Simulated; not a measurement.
# 4 H2O + 1 CH3OH in a periodic box: molecular dynamics

The plan is to see how the packed molecules move, order and perhaps react. The start is relaxed first. Runs: 300 steps of 0.5 fs under a Langevin thermostat at 300 K; 400 steps of 0.5 fs under a Langevin thermostat at 300 K. The molecules were packed at random to 1.027 g/cm³.

Program: an electronic-structure code. Level of theory: DFT PBE+D3(BJ), plane waves, PAW, scalar-relativistic, no spin polarisation. These are calculated values, not measurements.

## Step 1: Starting point

The cell holds 18 atoms (CH12O5): a = 5.521 Å, b = 5.521 Å, c = 5.521 Å, α = 90.00°, β = 90.00°, γ = 90.00°.

Its coordinates follow in the input file.

## Step 2: Preparing the start

input.yaml reads:

```yaml
accuracy: low
crystal:
  lattice:
    - [5.521131, 0.0, 0.0]
    - [0.0, 5.521131, 0.0]
    - [0.0, 0.0, 5.521131]
  atoms:
    - { symbol: O, position: [0.6624693, 0.9828656, 0.8459365] }
    - { symbol: H, position: [0.802128, 0.9528178, 0.947759] }
    - { symbol: H, position: [0.7287689, 0.9887762, 0.6836261] }
    - { symbol: O, position: [0.014422, 0.0502994, 0.3281785] }
    - { symbol: H, position: [-0.0595802, 0.2003912, 0.3808223] }
    - { symbol: H, position: [0.0715649, 0.0857037, 0.16614] }
    - { symbol: O, position: [0.5624729, 0.6152447, 0.4855629] }
    - { symbol: H, position: [0.5644428, 0.7678127, 0.3989929] }
    - { symbol: H, position: [0.5850669, 0.4948815, 0.3599545] }
    - { symbol: O, position: [0.3166291, 0.6124469, 0.9400164] }
    - { symbol: H, position: [0.2112628, 0.752016, 0.9261001] }
    - { symbol: H, position: [0.2454626, 0.5183199, 1.0698265] }
    - { symbol: C, position: [0.3539239, 0.1582693, 0.5073995] }
    - { symbol: O, position: [0.2785568, -0.065726, 0.6102036] }
    - { symbol: H, position: [0.1897135, 0.2637213, 0.478109] }
    - { symbol: H, position: [0.4228562, -0.1621455, 0.6375445] }
    - { symbol: H, position: [0.4736426, 0.2603394, 0.6286768] }
    - { symbol: H, position: [0.4453228, 0.1340304, 0.3327061] }
basis:
  ecutwfc: 420.0
kpoints:
  mp_grid: { grid: [1, 1, 1] }
hamiltonian:
  xc: pbe
  dispersion: d3bj
scf:
  occupations: { method: fermi_dirac, width: 0.02 }
  lower_state_search: "off"
relax:
  f_tol: 0.3
  max_steps: 15
  adjacent_minimum: "off"
```

Launch:

```bash
> dft run input.yaml --threads 1 --pin off --max-ram 3072MiB --backend cpu --events-out ev --progress --plain --runs-dir out
```

The log of the run, shortened:

```text
Warning: RAYON_NUM_THREADS=1 ignored (pool sized by the plan → 1); use --threads N
[...]
Pseudopotentials: kind: paw
Pseudopotential: O, paw, valence charge 6, recommended cutoff 420 eV (normal), O.paw
Pseudopotential: H, paw, valence charge 1, recommended cutoff 420 eV (normal), H.paw
Pseudopotential: C, paw, valence charge 4, recommended cutoff 420 eV (normal), C.paw
Functional definition: PBE
[...]
Crystal: 18 atoms, lattice volume = 168.300 Å³
Basis set: ecut = 420 eV, 3287 PW (Γ), exchange–correlation on 80×80×80 points (8 copies of the dense FFT grid, shifted against one another)
Bands: 41, of which v1, the nominal top of the filled ones, is band 23 counted from 1 (22 counted from 0)
Symmetry: 1 space group operations
Space group: P1 (ITA 1), of the structure as read, at distance tolerance 5.5e-5 Å
k-points: 1
[...]
SCF iter   1: F=—  HF=-3276.911833 eV  |F-HF|=—  |Δ(HF+E_count)|=         —  Δρ=6.01e-3  dr2=5.92e-2  ethr=1.77e-3  ⟨swp⟩=6.0  Hψ=200  notcnv=0  defer=3
[...]
relax step   1: F+E_penalty+E_count = -3276.89347802 eV  Δ(F+E_penalty+E_count) = +0.000e0 eV  max|allowed force component| = 3.709e0 eV/Å  Δτ_max = 0.0000 Å  (6 SCF iters, dr2 threshold 1.00e-4 eV, accepted)
[...]
relax step   4: F+E_penalty+E_count = -3279.22752297 eV  Δ(F+E_penalty+E_count) = -5.645e-1 eV  max|allowed force component| = 1.406e0 eV/Å  Δτ_max = 0.1946 Å  (6 SCF iters, dr2 threshold 1.00e-4 eV, accepted)
[...]
relax step   5: F+E_penalty+E_count = -3279.53801480 eV  Δ(F+E_penalty+E_count) = -3.105e-1 eV  max|allowed force component| = 1.323e0 eV/Å  Δτ_max = 0.1933 Å  (6 SCF iters, dr2 threshold 1.00e-4 eV, accepted)
[...]
```

## Step 3: The output, continued: start relaxed

Output, continued:

```text
relax step   6: F+E_penalty+E_count = -3279.85258257 eV  Δ(F+E_penalty+E_count) = -3.146e-1 eV  max|allowed force component| = 1.304e0 eV/Å  Δτ_max = 0.1950 Å  (6 SCF iters, dr2 threshold 1.00e-4 eV, accepted)
preconditioner: auto → Resta (q_TF=auto, 2.198 Å⁻¹)  ε∞=2.3  [insulator: Δε(μ)=4.198 eV  Ē_g=17.341 eV  σ=0.020 eV  W_gap=1.00  n_scr=26 (ndim 8)  ℏωp=19.4 eV  f_vac=0.205  D(μ)=0.00/eV (n_scr^D=0)  ε∞_Penn≈2.3]
relax step   7: F+E_penalty+E_count = -3280.18112457 eV  Δ(F+E_penalty+E_count) = -3.285e-1 eV  max|allowed force component| = 1.105e0 eV/Å  Δτ_max = 0.1920 Å  (7 SCF iters, dr2 threshold 1.00e-4 eV, accepted)
preconditioner: auto → Resta (q_TF=auto, 2.198 Å⁻¹)  ε∞=2.2  [insulator: Δε(μ)=4.428 eV  Ē_g=17.380 eV  σ=0.020 eV  W_gap=1.00  n_scr=26 (ndim 8)  ℏωp=19.4 eV  f_vac=0.204  D(μ)=0.00/eV (n_scr^D=0)  ε∞_Penn≈2.2]
relax step   8: F+E_penalty+E_count = -3280.52512790 eV  Δ(F+E_penalty+E_count) = -3.440e-1 eV  max|allowed force component| = 1.301e0 eV/Å  Δτ_max = 0.1990 Å  (6 SCF iters, dr2 threshold 1.00e-4 eV, accepted)
preconditioner: auto → Resta (q_TF=auto, 2.198 Å⁻¹)  ε∞=2.2  [insulator: Δε(μ)=4.655 eV  Ē_g=17.461 eV  σ=0.020 eV  W_gap=1.00  n_scr=26 (ndim 8)  ℏωp=19.4 eV  f_vac=0.204  D(μ)=0.00/eV (n_scr^D=0)  ε∞_Penn≈2.2]
relax step   9: F+E_penalty+E_count = -3280.77917703 eV  Δ(F+E_penalty+E_count) = -2.540e-1 eV  max|allowed force component| = 1.371e0 eV/Å  Δτ_max = 0.1948 Å  (6 SCF iters, dr2 threshold 1.00e-4 eV, accepted)
preconditioner: auto → Resta (q_TF=auto, 2.198 Å⁻¹)  ε∞=2.2  [insulator: Δε(μ)=4.749 eV  Ē_g=17.526 eV  σ=0.020 eV  W_gap=1.00  n_scr=26 (ndim 8)  ℏωp=19.4 eV  f_vac=0.212  D(μ)=0.00/eV (n_scr^D=0)  ε∞_Penn≈2.2]
relax step  10: F+E_penalty+E_count = -3280.97167333 eV  Δ(F+E_penalty+E_count) = -1.925e-1 eV  max|allowed force component| = 7.564e-1 eV/Å  Δτ_max = 0.2000 Å  (7 SCF iters, dr2 threshold 1.00e-4 eV, accepted)
preconditioner: auto → Resta (q_TF=auto, 2.198 Å⁻¹)  ε∞=2.2  [insulator: Δε(μ)=4.839 eV  Ē_g=17.587 eV  σ=0.020 eV  W_gap=1.00  n_scr=26 (ndim 8)  ℏωp=19.4 eV  f_vac=0.218  D(μ)=0.00/eV (n_scr^D=0)  ε∞_Penn≈2.2]
relax step  11: F+E_penalty+E_count = -3281.08895887 eV  Δ(F+E_penalty+E_count) = -1.173e-1 eV  max|allowed force component| = 4.923e-1 eV/Å  Δτ_max = 0.2000 Å  (6 SCF iters, dr2 threshold 1.00e-4 eV, accepted)
preconditioner: auto → Resta (q_TF=auto, 2.198 Å⁻¹)  ε∞=2.2  [insulator: Δε(μ)=4.884 eV  Ē_g=17.628 eV  σ=0.020 eV  W_gap=1.00  n_scr=26 (ndim 8)  ℏωp=19.4 eV  f_vac=0.220  D(μ)=0.00/eV (n_scr^D=0)  ε∞_Penn≈2.2]
relax step  12: F+E_penalty+E_count = -3281.16984886 eV  Δ(F+E_penalty+E_count) = -8.089e-2 eV  max|allowed force component| = 6.127e-1 eV/Å  Δτ_max = 0.1947 Å  (8 SCF iters, accepted)
preconditioner: auto → Resta (q_TF=auto, 2.198 Å⁻¹)  ε∞=2.2  [insulator: Δε(μ)=4.983 eV  Ē_g=17.675 eV  σ=0.020 eV  W_gap=1.00  n_scr=26 (ndim 8)  ℏωp=19.4 eV  f_vac=0.233  D(μ)=0.00/eV (n_scr^D=0)  ε∞_Penn≈2.2]
relax step  13: F+E_penalty+E_count = -3281.24805867 eV  Δ(F+E_penalty+E_count) = -7.821e-2 eV  max|allowed force component| = 3.142e-1 eV/Å  Δτ_max = 0.2000 Å  (6 SCF iters, dr2 threshold 1.00e-4 eV, accepted)
preconditioner: auto → Resta (q_TF=auto, 2.198 Å⁻¹)  ε∞=2.2  [insulator: Δε(μ)=4.977 eV  Ē_g=17.682 eV  σ=0.020 eV  W_gap=1.00  n_scr=26 (ndim 8)  ℏωp=19.4 eV  f_vac=0.242  D(μ)=0.00/eV (n_scr^D=0)  ε∞_Penn≈2.2]
relax step  14: F+E_penalty+E_count = -3281.28021518 eV  Δ(F+E_penalty+E_count) = -3.216e-2 eV  max|allowed force component| = 3.415e-1 eV/Å  Δτ_max = 0.1950 Å  (9 SCF iters, accepted)
preconditioner: auto → Resta (q_TF=auto, 2.198 Å⁻¹)  ε∞=2.2  [insulator: Δε(μ)=5.086 eV  Ē_g=17.810 eV  σ=0.020 eV  W_gap=1.00  n_scr=26 (ndim 8)  ℏωp=19.4 eV  f_vac=0.251  D(μ)=0.00/eV (n_scr^D=0)  ε∞_Penn≈2.2]
relax step  15: F+E_penalty+E_count = -3281.30654554 eV  Δ(F+E_penalty+E_count) = -2.633e-2 eV  max|allowed force component| = 2.925e-1 eV/Å  Δτ_max = 0.2000 Å  (8 SCF iters, accepted)
Free energy (F): -3281.306546 eV
Harris-Foulkes:  -3281.306546 eV  (|F-HF|=2.69e-10)
Internal energy: -3281.306546 eV  (E = F + TS)
[...]
E sigma→0 (E₀):  -3281.306546 eV
Fermi energy:    0.305556 eV
--- Per-component energies (eV) ---
  E_band       = -420.361721
  E_kinetic    = 1133.578490
  E_local      = -3396.615251  (includes V_loc(G=0)·N_el)
  E_nonlocal   = 288.138239
  E_hartree    = 1208.053349
  E_xc         = -521.567726
  E_vxc        = -664.873765  (∫ρ·V_xc dr)
  E_paw        = -899.009268  (= ΣΔE_a)
  E_vpaw       = -196.697472  (= ΣTr[D̂ρ^β])
  E_aug_tail   = -0.002600  (compensation charges beyond the density's cutoff)
  E_ewald      = -1093.211994
  E_disp       = -0.669784  (pairwise vdW)
  E_smearing   = -0.000000  (= −TS)
  E_closure    = -0.000000  (closes the sum)
  Σ components = -3281.306546   (vs F -3281.306546, Δ=0.00e0)
--- Forces (eV/Å), atoms counted from 1 ---
  atom   1  O      0.06841420     0.02564794     0.02451624
  atom   2  H     -0.02494885    -0.00319227     0.00593006
  atom   3  H     -0.04797595    -0.04626319    -0.03665479
  atom   4  O      0.06327354     0.14336780     0.06934705
  atom   5  H     -0.02762208    -0.03802407    -0.00536784
  atom   6  H      0.00256454    -0.06417159    -0.03118669
  atom   7  O      0.09038422     0.07034077    -0.04281883
  atom   8  H     -0.07431395    -0.10516741     0.01182979
  atom   9  H      0.02022360    -0.00496223     0.06764238
  atom  10  O     -0.05219131    -0.01366003    -0.03867801
  atom  11  H      0.00261146    -0.00399185    -0.04429411
  atom  12  H     -0.00153668     0.02754542     0.01907493
  atom  13  C     -0.21373218     0.24900420     0.11661343
  atom  14  O      0.29250658     0.05028195    -0.13222169
  atom  15  H      0.04939955     0.07294107     0.03229564
  atom  16  H     -0.12179203    -0.21286215     0.01807569
  atom  17  H     -0.03261673    -0.08568994     0.00532069
  atom  18  H      0.00730960    -0.06119755    -0.03944705
  max |Σ_I F_I| component: 5.31e-5 eV/Å
--- Relaxed structure (15 steps of the walk, 15 accepted, 0 SCFs on fresh bases) ---
  F+E_penalty+E_count = -3281.30654554 eV   max|allowed force component| = 2.925e-1 eV/Å
  atoms:
    - { symbol: O, position: [0.840001345643064, 0.8642847309256515, 0.9291906756104845] }
    - { symbol: H, position: [0.857737076466456, 1.0127107034989067, 1.0293079434530932] }
    - { symbol: H, position: [0.9552683509884715, 0.8840926044338356, 0.7961669385005816] }
    - { symbol: O, position: [-0.13949251141290211, 0.204992311480785, 0.2706764649889989] }
    - { symbol: H, position: [-0.23892797366331628, 0.3528272364250514, 0.295306534845347] }
    - { symbol: H, position: [0.023227322905400718, 0.2501429119845383, 0.3202885188420487] }
    - { symbol: O, position: [0.5768302939376239, 0.6178551278748335, 0.3284955913514766] }
    - { symbol: H, position: [0.6839194831843382, 0.7382725662365324, 0.2539014468135021] }
    - { symbol: H, position: [0.44925193896353705, 0.5899169719596796, 0.19911059465411934] }
    - { symbol: O, position: [0.24548179869523748, 0.5551131404265573, 0.9997788986953798] }
    - { symbol: H, position: [0.2989048406439648, 0.6747965457055829, 0.8769570666509193] }
    - { symbol: H, position: [0.08059493259348949, 0.6152671368021927, 1.0304455246162096] }
    - { symbol: C, position: [0.37776241793539933, 0.1068096020151981, 0.5730160298883168] }
    - { symbol: O, position: [0.2704442177419462, -0.1261882551817275, 0.6180680890836717] }
    - { symbol: H, position: [0.2682491758635016, 0.24118206767797543, 0.6699135736490996] }
    - { symbol: H, position: [0.3775297466827303, -0.23584032283966883, 0.521602079386724] }
    - { symbol: H, position: [0.5650570842782199, 0.11566490659520161, 0.6386017507282644] }
    - { symbol: H, position: [0.37728625855283915, 0.14816451397887603, 0.37672747824176395] }
```

Wall time 29 s (1 thread of Arm Neoverse N1, shared host); peak memory 0.31 GiB.

The steps of the relaxation:

| step | energy from step 1 (eV/cell) | largest force component (eV/Å) |
| --- | --- | --- |
| 1 | 0.0000 | 3.7094 |
| 2 | -1.1767 | 1.7995 |
| 3 | -1.7695 | 1.8821 |
| 4 | -2.3340 | 1.4056 |
| 5 | -2.6445 | 1.3231 |
| 6 | -2.9591 | 1.3038 |
| 7 | -3.2876 | 1.1048 |
| 8 | -3.6317 | 1.3009 |
| 9 | -3.8857 | 1.3707 |
| 10 | -4.0782 | 0.7564 |
| 11 | -4.1955 | 0.4923 |
| 12 | -4.2764 | 0.6127 |
| 13 | -4.3546 | 0.3142 |
| 14 | -4.3867 | 0.3415 |
| 15 | -4.4131 | 0.2925 |

Step 1 is the start.

The atom that moved most is H3, by 1.51 Å.

## Step 4: Run 1

300 steps of 0.5 fs under a Langevin thermostat at 300 K, from the relaxed start. H is given a mass of 2.014 u.

input.yaml reads:

```yaml
accuracy: low
crystal:
  lattice:
    - [5.521131, 0.0, 0.0]
    - [0.0, 5.521131, 0.0]
    - [0.0, 0.0, 5.521131]
  atoms:
    - { symbol: O, position: [0.84000135, 0.86428473, 0.92919068] }
    - { symbol: H, position: [0.85773708, 1.0127107, 1.02930794] }
    - { symbol: H, position: [0.95526835, 0.8840926, 0.79616694] }
    - { symbol: O, position: [-0.13949251, 0.20499231, 0.27067646] }
    - { symbol: H, position: [-0.23892797, 0.35282724, 0.29530653] }
    - { symbol: H, position: [0.02322732, 0.25014291, 0.32028852] }
    - { symbol: O, position: [0.57683029, 0.61785513, 0.32849559] }
    - { symbol: H, position: [0.68391948, 0.73827257, 0.25390145] }
    - { symbol: H, position: [0.44925194, 0.58991697, 0.19911059] }
    - { symbol: O, position: [0.2454818, 0.55511314, 0.9997789] }
    - { symbol: H, position: [0.29890484, 0.67479655, 0.87695707] }
    - { symbol: H, position: [0.08059493, 0.61526714, 1.03044552] }
    - { symbol: C, position: [0.37776242, 0.1068096, 0.57301603] }
    - { symbol: O, position: [0.27044422, -0.12618826, 0.61806809] }
    - { symbol: H, position: [0.26824918, 0.24118207, 0.66991357] }
    - { symbol: H, position: [0.37752975, -0.23584032, 0.52160208] }
    - { symbol: H, position: [0.56505708, 0.11566491, 0.63860175] }
    - { symbol: H, position: [0.37728626, 0.14816451, 0.37672748] }
basis:
  ecutwfc: 420.0
kpoints:
  mp_grid: { grid: [1, 1, 1] }
hamiltonian:
  xc: pbe
  dispersion: d3bj
scf:
  occupations: { method: fermi_dirac, width: 0.02 }
  lower_state_search: "off"
md:
  timestep: 0.5
  n_steps: 300
  ensemble: nvt_langevin
  temperature: 300.0
  initial_velocities: maxwell_boltzmann
  seed: 909111
  friction: 0.02
  masses: [{ species: H, mass: 2.014 }]
```

Launch:

```bash
> dft run input.yaml --threads 1 --pin off --max-ram 3072MiB --backend cpu --events-out ev --progress --plain --runs-dir out
```

The log of the run, shortened:

```text
Warning: md: disabling space-group detection — thermal motion breaks the input geometry's symmetry, so no spatial operation reduces the k-mesh or symmetrises the density; time reversal is kept, so that k and −k are solved as one point where they differ and the mesh holds both, and exact [...]
Warning: RAYON_NUM_THREADS=1 ignored (pool sized by the plan → 1); use --threads N
[...]
[... 3 set-up lines as earlier in the session ...]
[...]
md step     2: t =     1.00 fs  T =   286.5 K  F+E_penalty+E_count = -3281.28362006 eV  E_kin = 0.666577 eV  (7 SCF iters)
[...]
md step     4: t =     2.00 fs  T =   254.0 K  F+E_penalty+E_count = -3281.22060657 eV  E_kin = 0.590872 eV  (7 SCF iters)
[...]
md step     6: t =     3.00 fs  T =   226.0 K  F+E_penalty+E_count = -3281.15974240 eV  E_kin = 0.525859 eV  (5 SCF iters)
[...]
md step     8: t =     4.00 fs  T =   240.1 K  F+E_penalty+E_count = -3281.12863426 eV  E_kin = 0.558591 eV  (5 SCF iters)
md step     9: t =     4.50 fs  T =   239.6 K  F+E_penalty+E_count = -3281.12133967 eV  E_kin = 0.557414 eV  (5 SCF iters)
md step    10: t =     5.00 fs  T =   223.4 K  F+E_penalty+E_count = -3281.11625905 eV  E_kin = 0.519879 eV  (7 SCF iters)
```

(Continued in part 2 of 3.)
